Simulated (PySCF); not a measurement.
# CH3F3SeSi: the cost of one run

The runs use PySCF 2.14.0, with density-fitted response routines of our own; the level of theory stands in each step. All values are computed, except where a source is named. Atoms are numbered from 0 throughout.

## (1) The molecule as given

9 atoms, charge 0, multiplicity 1; geometry from: GFN2-xTB. The atoms were then displaced at random by about 0.01 Å, so the start is not that level's minimum.

Bonds of the start (Å): F0–C1 1.34, C1–F2 1.34, C1–F3 1.33, C1–Se4 1.96, Se4–Si5 2.31, Si5–H6 1.46, Si5–H7 1.45, Si5–H8 1.44.

## (2) Optimising the geometry at PBE0-D3(BJ)/def2-SVP

The job: settings as JSON, then the geometry in Å.

```
{"job": {"xc": "PBE0", "basis": "def2-SVP", "d3": "d3bj", "grid": 1, "shake": 0.01, "kind": "geom"}, "charge": 0, "multiplicity": 1}
F     -0.884690     1.259740     0.744150
C     -1.454780     0.462590    -0.168680
F     -2.676370     0.927850    -0.464410
F     -1.566810    -0.715540     0.429760
Se    -0.361710     0.328930    -1.784040
Si     1.505940    -0.467180    -0.672490
H      1.921220     0.547650     0.292210
H      1.127530    -1.714610    -0.031090
H      2.447480    -0.646580    -1.748010
```

On the command line:

```
> OMP_NUM_THREADS=1 python probes_run.py task.json out
```

This one command runs all jobs of the session in turn.

Q: Estimate the wall time and peak memory of this first job on 1 thread of Intel Xeon Platinum 8488C, shared host.

About 30 s, with a peak of 0.53 GiB.
